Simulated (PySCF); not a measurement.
**Ways to converge the SCF of CdN⁺ (triplet)**

The same problem is solved with other solver options, one edit a run.

Method: method and basis as typed in the scripts; program: PySCF 2.14.0.

11 further runs of the same task are left out: 1 for a known fault of the program, 10 that didn't finish.

## (1) Starting geometry

CdN⁺ (triplet): 2 atoms, charge 1, spin multiplicity 3.

Bond lengths: Cd1–N2 2.047 Å.

## (2) The base run

File input.py:

```python
from pyscf import gto, scf, mcscf, mrpt

mol = gto.M(
    atom='Cd 0 0 0; N 0 0 2.047',
    basis='lanl2dz',
    ecp={'Cd': 'lanl2dz'},
    charge=1,
    spin=2,
    symmetry=True,
    verbose=4,
)
mf = scf.ROHF(mol)
mf.kernel()
mc = mcscf.CASSCF(mf, 8, 6)
mc.kernel()
mc.analyze()
mrpt.NEVPT(mc).kernel()
mf.dip_moment()
print('orbital energies (hartree):', mf.mo_energy[..., max(0, mol.nelec[1]-3):mol.nelec[0]+3].round(4))
```

Launch:

```console
OMP_NUM_THREADS=1 python input.py
```

Its log is not repeated here.

In short: E(SCF) = -100.622646 Eh, 11 cycles, E(CAS) − E(SCF) = -0.08655 Eh, NEVPT2 = -0.06112 Eh.

The bond length is a typed value, not an optimised one. The dipole of an ion depends on the origin. The triplet is typed in the script; nothing here shows that it is the ground state.

## (3) Convergence threshold 1e-05 hartree

Run 1 changes convergence threshold: default → 1e-05 hartree.

Changes to input.py since step 2:

```diff
@@ -12,2 +12,3 @@
 mf = scf.ROHF(mol)
+mf.conv_tol = 1e-05
 mf.kernel()
```

Launch:

```console
OMP_NUM_THREADS=1 python input.py
```

The log of the run:

```text
PySCF version 2.14.0

[INPUT] verbose = 4
[INPUT] num. atoms = 2
[INPUT] num. electrons = 18
[INPUT] charge = 1
[INPUT] spin (= nelec alpha-beta = 2S) = 2
[INPUT] symmetry True subgroup None
[INPUT] Mole.unit = angstrom
[INPUT] Symbol           X                Y                Z      unit          X                Y                Z       unit  Magmom
[INPUT]  1 Cd     0.000000000000   0.000000000000   0.000000000000 AA    0.000000000000   0.000000000000   0.000000000000 Bohr   0.0
[INPUT]  2 N      0.000000000000   0.000000000000   2.047000000000 AA    0.000000000000   0.000000000000   3.868269376985 Bohr   0.0

nuclear repulsion = 21.7151371359453
point group symmetry = Coov
symmetry origin: [0.         0.         0.49232519]
symmetry axis x: [1. 0. 0.]
symmetry axis y: [0. 1. 0.]
symmetry axis z: [0. 0. 1.]
num. orbitals of irrep A1 = 11
num. orbitals of irrep E1x = 6
num. orbitals of irrep E1y = 6
num. orbitals of irrep E2x = 2
num. orbitals of irrep E2y = 2
number of shells = 11
number of NR pGTOs = 57
number of NR cGTOs = 27
basis = lanl2dz
ecp = {'Cd': 'lanl2dz'}

******** <class 'pyscf.scf.hf_symm.SymAdaptedROHF'> ********
method = SymAdaptedROHF
initial guess = minao
damping factor = 0
level_shift factor = 0
DIIS = <class 'pyscf.scf.diis.CDIIS'>
diis_start_cycle = 1
diis_space = 8
diis_damp = 0
SCF conv_tol = 1e-05
SCF conv_tol_grad = None
SCF max_cycles = 50
direct_scf = True
direct_scf_tol = 1e-13
num. doubly occ = 8  num. singly occ = 2
Freeze 0 electrons in irreps []
    18 free electrons in irreps A1 E1x E1y E2x E2y
Set gradient conv threshold to 0.00316228
init E= -98.3405319622739
HOMO (E1y) = -0.157060276889269  LUMO (A1) = -0.0103138077566385
cycle= 1 E= -100.190559055693  delta_E= -1.85  |g|= 1.09  |ddm|=  2.2
HOMO (E1y) = -0.409897048935316  LUMO (A1) = -0.357798580430468
cycle= 2 E= -100.547088281398  delta_E= -0.357  |g|= 0.467  |ddm|= 0.978
HOMO (E1y) = -0.477156609917521  LUMO (A1) = -0.290203420373168
cycle= 3 E= -100.616289968396  delta_E= -0.0692  |g|= 0.124  |ddm|= 0.39
HOMO (E1y) = -0.378615309180399  LUMO (A1) = -0.272756798155421
cycle= 4 E= -100.621571947595  delta_E= -0.00528  |g|= 0.032  |ddm|= 0.119
HOMO (E1y) = -0.386402203685433  LUMO (A1) = -0.268901905261671
cycle= 5 E= -100.622446936734  delta_E= -0.000875  |g|= 0.016  |ddm|= 0.0561
HOMO (E1y) = -0.380630485263737  LUMO (A1) = -0.268876982771603
cycle= 6 E= -100.622616231007  delta_E= -0.000169  |g|= 0.00408  |ddm|= 0.0277
HOMO (E1y) = -0.379721715840614  LUMO (A1) = -0.268944157214463
cycle= 7 E= -100.622644640715  delta_E= -2.84e-05  |g|= 0.000849  |ddm|= 0.01
HOMO (E1y) = -0.379450596295207  LUMO (A1) = -0.268980106147329
cycle= 8 E= -100.622645707452  delta_E= -1.07e-06  |g|= 0.000233  |ddm|= 0.00202
HOMO (E1y) = -0.379370059395033  LUMO (A1) = -0.269025261080989
Extra cycle  E= -100.622645766324  delta_E= -5.89e-08  |g|= 0.000115  |ddm|= 0.000441
converged SCF energy = -100.622645766324

******** <class 'pyscf.mcscf.mc1step_symm.SymAdaptedCASSCF'> ********
CAS (4e+2e, 8o), ncore = 6, nvir = 13
max_cycle_macro = 50
max_cycle_micro = 4
conv_tol = 1e-07
conv_tol_grad = None
orbital rotation max_stepsize = 0.02
orbital rotation threshold for CI restart = 0.01
augmented hessian ah_max_cycle = 30
augmented hessian ah_conv_tol = 1e-12
augmented hessian ah_linear dependence = 1e-14
augmented hessian ah_level shift = 1e-08
augmented hessian ah_start_tol = 2.5
augmented hessian ah_start_cycle = 3
augmented hessian ah_grad_trust_region = 3
kf_trust_region = 3
kf_interval = 4
ci_response_space = 4
ci_grad_trust_region = 3
with_dep4 0
natorb = False
canonicalization = True
sorting_mo_energy = False
ao2mo_level = 2
internal_rotation = False
******** <class 'pyscf.fci.direct_spin1_symm.FCISolver'> ********
max. cycles = 50
conv_tol = 1e-08
davidson only = False
linear dependence = 1e-12
level shift = 0.001
max iter space = 12
nroots = 1
pspace_size = 400
spin = None
CI wfn symmetry = None
Symmetries of active orbitals: A1 A1 E1x E1y A1 E1x E1y A1
Active space CI wfn symmetry = A2
CASCI E = -100.652880856611  S^2 = 2.0000000
Set conv_tol_grad to 0.000316228
macro iter   1 ( 21 JK    4 micro), CASSCF E = -100.679562363563  dE = -2.66815070e-02  S^2 = 2.0000000
               |grad[o]|=0.108  |grad[c]|=0.0207  |ddm|=0.0915  |maxRot[o]|= 0.26
macro iter   2 ( 21 JK    4 micro), CASSCF E = -100.690335513213  dE = -1.07731496e-02  S^2 = 2.0000000
               |grad[o]|=0.0465  |grad[c]|=0.0152  |ddm|=0.0397  |maxRot[o]|=0.223
macro iter   3 ( 21 JK    4 micro), CASSCF E = -100.697960791994  dE = -7.62527878e-03  S^2 = 2.0000002
               |grad[o]|=0.0249  |grad[c]|=0.0103  |ddm|=0.0202  |maxRot[o]|=0.159
macro iter   4 ( 21 JK    4 micro), CASSCF E = -100.704690205782  dE = -6.72941379e-03  S^2 = 2.0000001
               |grad[o]|=0.018  |grad[c]|=0.00845  |ddm|=0.0159  |maxRot[o]|=0.181
macro iter   5 ( 21 JK    4 micro), CASSCF E = -100.707951537142  dE = -3.26133136e-03  S^2 = 2.0000001
               |grad[o]|=0.0113  |grad[c]|=0.00636  |ddm|=0.0122  |maxRot[o]|=0.169
macro iter   6 ( 20 JK    4 micro), CASSCF E = -100.708573031474  dE = -6.21494332e-04  S^2 = 2.0000001
               |grad[o]|=0.00723  |grad[c]|=0.00734  |ddm|=0.0131  |maxRot[o]|=0.0682
macro iter   7 ( 18 JK    4 micro), CASSCF E = -100.708745289519  dE = -1.72258045e-04  S^2 = 2.0000000
               |grad[o]|=0.00491  |grad[c]|=0.00518  |ddm|=0.00615  |maxRot[o]|= 0.02
macro iter   8 ( 15 JK    4 micro), CASSCF E = -100.708992376860  dE = -2.47087340e-04  S^2 = 2.0000000
               |grad[o]|=0.00412  |grad[c]|=0.0034  |ddm|=0.00274  |maxRot[o]|= 0.04
macro iter   9 ( 11 JK    4 micro), CASSCF E = -100.709143020195  dE = -1.50643335e-04  S^2 = 2.0000000
               |grad[o]|=0.00281  |grad[c]|=0.00201  |ddm|=0.00155  |maxRot[o]|=0.0407
macro iter  10 ( 10 JK    4 micro), CASSCF E = -100.709189733986  dE = -4.67137911e-05  S^2 = 2.0000000
               |grad[o]|=0.00147  |grad[c]|=0.000641  |ddm|=0.000728  |maxRot[o]|=0.0311
macro iter  11 (  3 JK    1 micro), CASSCF E = -100.709192183461  dE = -2.44947486e-06  S^2 = 2.0000000
               |grad[o]|=0.000371  |grad[c]|=0.000209  |ddm|=0.000129  |maxRot[o]|=0.00879
macro iter  12 (  3 JK    1 micro), CASSCF E = -100.709192188454  dE = -4.99356645e-09  S^2 = 2.0000000
               |grad[o]|=6.32e-05  |grad[c]|=3.24e-05  |ddm|=    0  |maxRot[o]|=9.44e-05
1-step CASSCF converged in  12 macro (185 JK  42 micro) steps
CASSCF canonicalization
Density matrix diagonal elements [1.98126265 1.79662097 0.99283523 0.99283523 0.19330366 0.00948776
 0.00948776 0.02416674]
CASSCF energy = -100.709192188454
CASCI E = -100.709192188454  E(CI) = -12.8609121715204  S^2 = 2.0000000
Natural occ [1.98297877 1.80989277 0.99287275 0.99287275 0.19048059 0.00945025
 0.00945025 0.01200188]
Natural orbital (expansion on meta-Lowdin AOs) in CAS space
               #1        #2        #3        #4        #5
0 Cd 5s         -0.15538  -0.58230   0.00000  -0.00000   0.65655
0 Cd 6s         -0.00177  -0.21844   0.00000  -0.00000   0.33419
0 Cd 5px        -0.00000   0.00000   0.06103  -0.00000   0.00000
0 Cd 5py         0.00000   0.00000  -0.00000   0.06103  -0.00000
0 Cd 5pz        -0.03643  -0.00606   0.00000  -0.00000  -0.07890
0 Cd 6px         0.00000  -0.00000   0.02810  -0.00000   0.00000
0 Cd 6py         0.00000  -0.00000  -0.00000   0.02810   0.00000
0 Cd 6pz        -0.01312   0.02890   0.00000  -0.00000  -0.08946
0 Cd 4dxy        0.00000   0.00000   0.00000   0.00000  -0.00000
0 Cd 4dyz        0.00000  -0.00000   0.00000  -0.07142  -0.00000
0 Cd 4dz^2       0.05584   0.00027  -0.00000  -0.00000   0.12000
0 Cd 4dxz        0.00000  -0.00000  -0.07142  -0.00000  -0.00000
0 Cd 4dx2-y2    -0.00000   0.00000   0.00000   0.00000  -0.00000
0 Cd 5dxy       -0.00000  -0.00000   0.00000  -0.00000   0.00000
0 Cd 5dyz       -0.00000   0.00000  -0.00000   0.01125   0.00000
0 Cd 5dz^2       0.00721   0.01402   0.00000   0.00000  -0.01396
0 Cd 5dxz       -0.00000   0.00000   0.01125   0.00000   0.00000
0 Cd 5dx2-y2     0.00000  -0.00000  -0.00000  -0.00000   0.00000
1 N 1s          -0.02052   0.00125   0.00000   0.00000   0.00111
1 N 2s          -0.98107   0.16321  -0.00000   0.00000  -0.03891
1 N 3s          -0.00725  -0.02188  -0.00000   0.00000  -0.05397
1 N 2px          0.00000  -0.00000   0.99462   0.00000  -0.00000
1 N 2py         -0.00000   0.00000   0.00000   0.99462   0.00000
1 N 2pz          0.08969   0.76229  -0.00000   0.00000   0.62271
1 N 3px          0.00000  -0.00000   0.03153   0.00000  -0.00000
1 N 3py         -0.00000   0.00000   0.00000   0.03153  -0.00000
1 N 3pz          0.01278   0.06275   0.00000  -0.00000  -0.19037
               #6        #7        #8
0 Cd 5s         -0.00000  -0.00000   0.07462
0 Cd 6s          0.00000  -0.00000   0.00908
0 Cd 5px         0.36483   0.00000  -0.00000
0 Cd 5py        -0.00000   0.36483   0.00000
0 Cd 5pz         0.00000   0.00000   0.45500
0 Cd 6px         0.21448  -0.00000  -0.00000
0 Cd 6py        -0.00000   0.21448  -0.00000
0 Cd 6pz         0.00000   0.00000   0.30138
0 Cd 4dxy        0.00000  -0.00000  -0.00000
0 Cd 4dyz       -0.00000  -0.04572  -0.00000
0 Cd 4dz^2      -0.00000   0.00000   0.01216
0 Cd 4dxz       -0.04572  -0.00000  -0.00000
0 Cd 4dx2-y2    -0.00000   0.00000   0.00000
0 Cd 5dxy       -0.00000   0.00000   0.00000
0 Cd 5dyz        0.00000   0.19248  -0.00000
0 Cd 5dz^2       0.00000  -0.00000   0.12310
0 Cd 5dxz        0.19248   0.00000  -0.00000
0 Cd 5dx2-y2     0.00000  -0.00000  -0.00000
1 N 1s           0.00000   0.00000   0.00178
1 N 2s           0.00000   0.00000  -0.03011
1 N 3s          -0.00000   0.00000   0.82057
1 N 2px         -0.06187  -0.00000  -0.00000
1 N 2py         -0.00000  -0.06187   0.00000
1 N 2pz          0.00000   0.00000   0.08112
1 N 3px          0.88200   0.00000   0.00000
1 N 3py          0.00000   0.88200   0.00000
1 N 3pz          0.00000  -0.00000  -0.01944
<mo_coeff-mcscf|mo_coeff-hf>  1      1        0.99988974
<mo_coeff-mcscf|mo_coeff-hf>  2      2        0.47862442
<mo_coeff-mcscf|mo_coeff-hf>  2      7        0.87298251
<mo_coeff-mcscf|mo_coeff-hf>  3      3        0.99994655
<mo_coeff-mcscf|mo_coeff-hf>  4      4        0.99994655
<mo_coeff-mcscf|mo_coeff-hf>  5      5        0.99999951
<mo_coeff-mcscf|mo_coeff-hf>  6      6        0.99999951
<mo_coeff-mcscf|mo_coeff-hf>  7      2       -0.87138583
<mo_coeff-mcscf|mo_coeff-hf>  7      7        0.48525200
<mo_coeff-mcscf|mo_coeff-hf>  8      8        0.99048118
<mo_coeff-mcscf|mo_coeff-hf>  9      9        0.99989854
<mo_coeff-mcscf|mo_coeff-hf>  10     10       0.99989854
<mo_coeff-mcscf|mo_coeff-hf>  11     11       0.91299926
<mo_coeff-mcscf|mo_coeff-hf>  12     12       0.44878942
<mo_coeff-mcscf|mo_coeff-hf>  12     19       0.76721076
<mo_coeff-mcscf|mo_coeff-hf>  12     23       0.43390397
<mo_coeff-mcscf|mo_coeff-hf>  13     13       0.44878942
<mo_coeff-mcscf|mo_coeff-hf>  13     20       0.76721076
<mo_coeff-mcscf|mo_coeff-hf>  13     24       0.43390397
<mo_coeff-mcscf|mo_coeff-hf>  14     14       0.52764573
<mo_coeff-mcscf|mo_coeff-hf>  14     25       0.44998116
<mo_coeff-mcscf|mo_coeff-hf>  14     26       0.57331993
<mo_coeff-mcscf|mo_coeff-hf>  15     12      -0.84484852
<mo_coeff-mcscf|mo_coeff-hf>  16     13      -0.84484852
<mo_coeff-mcscf|mo_coeff-hf>  17     14      -0.72927550
<mo_coeff-mcscf|mo_coeff-hf>  17     17       0.66223903
<mo_coeff-mcscf|mo_coeff-hf>  18     17      -0.46387442
<mo_coeff-mcscf|mo_coeff-hf>  18     18       0.70704019
<mo_coeff-mcscf|mo_coeff-hf>  19     15       0.90894370
<mo_coeff-mcscf|mo_coeff-hf>  20     16       0.90894370
<mo_coeff-mcscf|mo_coeff-hf>  21     21       0.99999951
<mo_coeff-mcscf|mo_coeff-hf>  22     22       0.99999951
<mo_coeff-mcscf|mo_coeff-hf>  23     19      -0.48221673
<mo_coeff-mcscf|mo_coeff-hf>  23     23       0.87574772
<mo_coeff-mcscf|mo_coeff-hf>  24     20      -0.48221673
<mo_coeff-mcscf|mo_coeff-hf>  24     24       0.87574772
<mo_coeff-mcscf|mo_coeff-hf>  25     17      -0.41438362
<mo_coeff-mcscf|mo_coeff-hf>  25     18      -0.55985339
<mo_coeff-mcscf|mo_coeff-hf>  25     25       0.56622032
<mo_coeff-mcscf|mo_coeff-hf>  26     25      -0.66663218
<mo_coeff-mcscf|mo_coeff-hf>  26     26       0.69598071
<mo_coeff-mcscf|mo_coeff-hf>  27     27       0.99997681
** Largest CI components **
  [alpha occ-orbitals] [beta occ-orbitals]            CI coefficient
  [0 1 2 3]            [0 1]                          -0.917451981054
  [0 1 2 3]            [0 4]                           0.218109192400
  [0 1 2 4]            [0 3]                           0.113846637630
  [0 1 3 4]            [0 2]                          -0.113846637630
  [0 2 3 4]            [0 4]                           0.216957632811
 ** Mulliken pop on meta-lowdin orthogonal AOs  **
 ** Mulliken pop  **
pop of  0 Cd 5s           0.75576
pop of  0 Cd 6s           0.10969
pop of  0 Cd 5px          0.00502
pop of  0 Cd 5py          0.00502
pop of  0 Cd 5pz          0.00873
pop of  0 Cd 6px          0.00128
pop of  0 Cd 6py          0.00128
pop of  0 Cd 6pz          0.00509
pop of  0 Cd 4dxy         1.94108
pop of  0 Cd 4dyz         1.93797
pop of  0 Cd 4dz^2        1.92144
pop of  0 Cd 4dxz         1.93797
pop of  0 Cd 4dx2-y2      1.94108
pop of  0 Cd 5dxy         0.05892
pop of  0 Cd 5dyz         0.05704
pop of  0 Cd 5dz^2        0.04835
pop of  0 Cd 5dxz         0.05704
pop of  0 Cd 5dx2-y2      0.05892
pop of  1 N 1s            1.99998
pop of  1 N 2s            1.96588
pop of  1 N 3s            0.00969
pop of  1 N 2px           0.99163
pop of  1 N 2py           0.99163
pop of  1 N 2pz           1.15616
pop of  1 N 3px           0.00938
pop of  1 N 3py           0.00938
pop of  1 N 3pz           0.01457
 ** Mulliken atomic charges  **
charge of    0Cd =      1.14831
charge of    1N =     -0.14831
Mulliken spin population analysis on meta-Lowdin AOs:
 ** Mulliken pop on meta-lowdin orthogonal AOs  **
 ** Mulliken pop  **
pop of  0 Cd 5s          -0.19263
pop of  0 Cd 6s          -0.03633
pop of  0 Cd 5px          0.00483
pop of  0 Cd 5py          0.00483
pop of  0 Cd 5pz         -0.00138
pop of  0 Cd 6px          0.00118
pop of  0 Cd 6py          0.00118
pop of  0 Cd 6pz         -0.00182
pop of  0 Cd 4dxy         0.00000
pop of  0 Cd 4dyz         0.00495
pop of  0 Cd 4dz^2        0.00049
pop of  0 Cd 4dxz         0.00495
pop of  0 Cd 4dx2-y2      0.00000
pop of  0 Cd 5dxy        -0.00000
pop of  0 Cd 5dyz         0.00044
pop of  0 Cd 5dz^2       -0.00004
pop of  0 Cd 5dxz         0.00044
pop of  0 Cd 5dx2-y2     -0.00000
pop of  1 N 1s           -0.00000
pop of  1 N 2s            0.00538
pop of  1 N 3s            0.00011
pop of  1 N 2px           0.95121
pop of  1 N 2py           0.95121
pop of  1 N 2pz           0.29187
pop of  1 N 3px           0.00739
pop of  1 N 3py           0.00739
pop of  1 N 3pz          -0.00563
 ** Mulliken atomic charges  **
charge of    0Cd =     12.20892
charge of    1N =      4.79108
spop of 0 Cd 5s        -0.19263
spop of 0 Cd 6s        -0.03633
spop of 0 Cd 5px        0.00483
spop of 0 Cd 5py        0.00483
spop of 0 Cd 5pz       -0.00138
spop of 0 Cd 6px        0.00118
spop of 0 Cd 6py        0.00118
spop of 0 Cd 6pz       -0.00182
spop of 0 Cd 4dxy       0.00000
spop of 0 Cd 4dyz       0.00495
spop of 0 Cd 4dz^2      0.00049
spop of 0 Cd 4dxz       0.00495
spop of 0 Cd 4dx2-y2    0.00000
spop of 0 Cd 5dxy      -0.00000
spop of 0 Cd 5dyz       0.00044
spop of 0 Cd 5dz^2     -0.00004
spop of 0 Cd 5dxz       0.00044
spop of 0 Cd 5dx2-y2   -0.00000
spop of 1 N 1s         -0.00000
spop of 1 N 2s          0.00538
spop of 1 N 3s          0.00011
spop of 1 N 2px         0.95121
spop of 1 N 2py         0.95121
spop of 1 N 2pz         0.29187
spop of 1 N 3px         0.00739
spop of 1 N 3py         0.00739
spop of 1 N 3pz        -0.00563
Mulliken atomic spins:
spin of  0Cd =     -0.20892
spin of  1N =      2.20892

******** <class 'pyscf.mrpt.nevpt2.NEVPT'> ********
NEVPT2 (4e+2e, 8o), ncore = 6, nvir = 13
root = 0
Natural occ [1.98297877 1.80989277 0.99287275 0.99287275 0.19048059 0.00945025
 0.00945025 0.01200188]
Natural orbital (expansion on meta-Lowdin AOs) in CAS space
               #1        #2        #3        #4        #5
0 Cd 5s         -0.15538  -0.58230   0.00000  -0.00000   0.65655
0 Cd 6s         -0.00177  -0.21844   0.00000  -0.00000   0.33419
0 Cd 5px        -0.00000   0.00000   0.06103  -0.00000   0.00000
0 Cd 5py         0.00000   0.00000  -0.00000   0.06103  -0.00000
0 Cd 5pz        -0.03643  -0.00606   0.00000  -0.00000  -0.07890
0 Cd 6px         0.00000  -0.00000   0.02810  -0.00000   0.00000
0 Cd 6py         0.00000  -0.00000  -0.00000   0.02810   0.00000
0 Cd 6pz        -0.01312   0.02890   0.00000  -0.00000  -0.08946
0 Cd 4dxy        0.00000   0.00000   0.00000   0.00000  -0.00000
0 Cd 4dyz        0.00000  -0.00000   0.00000  -0.07142  -0.00000
0 Cd 4dz^2       0.05584   0.00027  -0.00000  -0.00000   0.12000
0 Cd 4dxz        0.00000  -0.00000  -0.07142  -0.00000  -0.00000
0 Cd 4dx2-y2    -0.00000   0.00000   0.00000   0.00000  -0.00000
0 Cd 5dxy       -0.00000  -0.00000   0.00000  -0.00000   0.00000
0 Cd 5dyz       -0.00000   0.00000  -0.00000   0.01125   0.00000
0 Cd 5dz^2       0.00721   0.01402   0.00000   0.00000  -0.01396
0 Cd 5dxz       -0.00000   0.00000   0.01125   0.00000   0.00000
0 Cd 5dx2-y2     0.00000  -0.00000  -0.00000  -0.00000   0.00000
1 N 1s          -0.02052   0.00125   0.00000   0.00000   0.00111
1 N 2s          -0.98107   0.16321  -0.00000   0.00000  -0.03891
1 N 3s          -0.00725  -0.02188  -0.00000   0.00000  -0.05397
1 N 2px          0.00000  -0.00000   0.99462   0.00000  -0.00000
1 N 2py         -0.00000   0.00000   0.00000   0.99462   0.00000
1 N 2pz          0.08969   0.76229  -0.00000   0.00000   0.62271
1 N 3px          0.00000  -0.00000   0.03153   0.00000  -0.00000
1 N 3py         -0.00000   0.00000   0.00000   0.03153  -0.00000
1 N 3pz          0.01278   0.06275   0.00000  -0.00000  -0.19037
               #6        #7        #8
0 Cd 5s         -0.00000  -0.00000   0.07462
0 Cd 6s          0.00000  -0.00000   0.00908
0 Cd 5px         0.36483   0.00000  -0.00000
0 Cd 5py        -0.00000   0.36483   0.00000
0 Cd 5pz         0.00000   0.00000   0.45500
0 Cd 6px         0.21448  -0.00000  -0.00000
0 Cd 6py        -0.00000   0.21448  -0.00000
0 Cd 6pz         0.00000   0.00000   0.30138
0 Cd 4dxy        0.00000  -0.00000  -0.00000
0 Cd 4dyz       -0.00000  -0.04572  -0.00000
0 Cd 4dz^2      -0.00000   0.00000   0.01216
0 Cd 4dxz       -0.04572  -0.00000  -0.00000
0 Cd 4dx2-y2    -0.00000   0.00000   0.00000
0 Cd 5dxy       -0.00000   0.00000   0.00000
0 Cd 5dyz        0.00000   0.19248  -0.00000
0 Cd 5dz^2       0.00000  -0.00000   0.12310
0 Cd 5dxz        0.19248   0.00000  -0.00000
0 Cd 5dx2-y2     0.00000  -0.00000  -0.00000
1 N 1s           0.00000   0.00000   0.00178
1 N 2s           0.00000   0.00000  -0.03011
1 N 3s          -0.00000   0.00000   0.82057
1 N 2px         -0.06187  -0.00000  -0.00000
1 N 2py         -0.00000  -0.06187   0.00000
1 N 2pz          0.00000   0.00000   0.08112
1 N 3px          0.88200   0.00000   0.00000
1 N 3py          0.00000   0.88200   0.00000
1 N 3pz          0.00000  -0.00000  -0.01944
<CAS-nat-orb|mo-hf>  7      2       -0.87524466
<CAS-nat-orb|mo-hf>  7      7        0.48205589
<CAS-nat-orb|mo-hf>  8      8        0.99002002
<CAS-nat-orb|mo-hf>  9      9        0.99995665
<CAS-nat-orb|mo-hf>  10     10       0.99995665
<CAS-nat-orb|mo-hf>  11     11       0.89984332
<CAS-nat-orb|mo-hf>  12     12       0.44879655
<CAS-nat-orb|mo-hf>  12     19       0.76726171
<CAS-nat-orb|mo-hf>  12     23       0.43393593
<CAS-nat-orb|mo-hf>  13     13       0.44879655
<CAS-nat-orb|mo-hf>  13     20       0.76726171
<CAS-nat-orb|mo-hf>  13     24       0.43393593
<CAS-nat-orb|mo-hf>  14     14       0.48873219
<CAS-nat-orb|mo-hf>  14     25       0.43054372
<CAS-nat-orb|mo-hf>  14     26       0.60722563
Sr    (-1)',   E = -0.00911297266559
Si    (+1)',   E = -0.00132731551607
Sijrs (0)  ,   E = -0.03691819662554
Sijr  (+1) ,   E = -0.00485762554832
Srsi  (-1) ,   E = -0.00331649899737
Srs   (-2) ,   E = -0.00153929569270
Sij   (+2) ,   E = -0.00072102833135
Sir   (0)' ,   E = -0.00332303250380
Nevpt2 Energy = -0.061115965880738

WARN: System has nonzero charge 1; the dipole moment is origin-dependent.
Location of origin: [0. 0. 0.]

Dipole moment(X, Y, Z, Debye):  0.00000,  0.00000, -3.45171
orbital energies (hartree): [-1.063  -1.0412 -0.6015 -0.3794 -0.3794 -0.269  -0.143  -0.143 ]
```

Wall time 3.9 s (1 thread of Arm Neoverse V1, shared host); peak memory 0.13 GiB.

Result: E(SCF) = -100.622646 Eh (no change), 8 cycles, E(CAS) − E(SCF) = -0.08655 Eh, NEVPT2 = -0.06112 Eh.

Natural occupations of the active orbitals: 1.98, 1.81, 0.99, 0.99, 0.19, 0.01, 0.01, 0.01. 2 lie more than 0.1 from a whole number, so several configurations matter.

(Continued in part 2 of 2.)
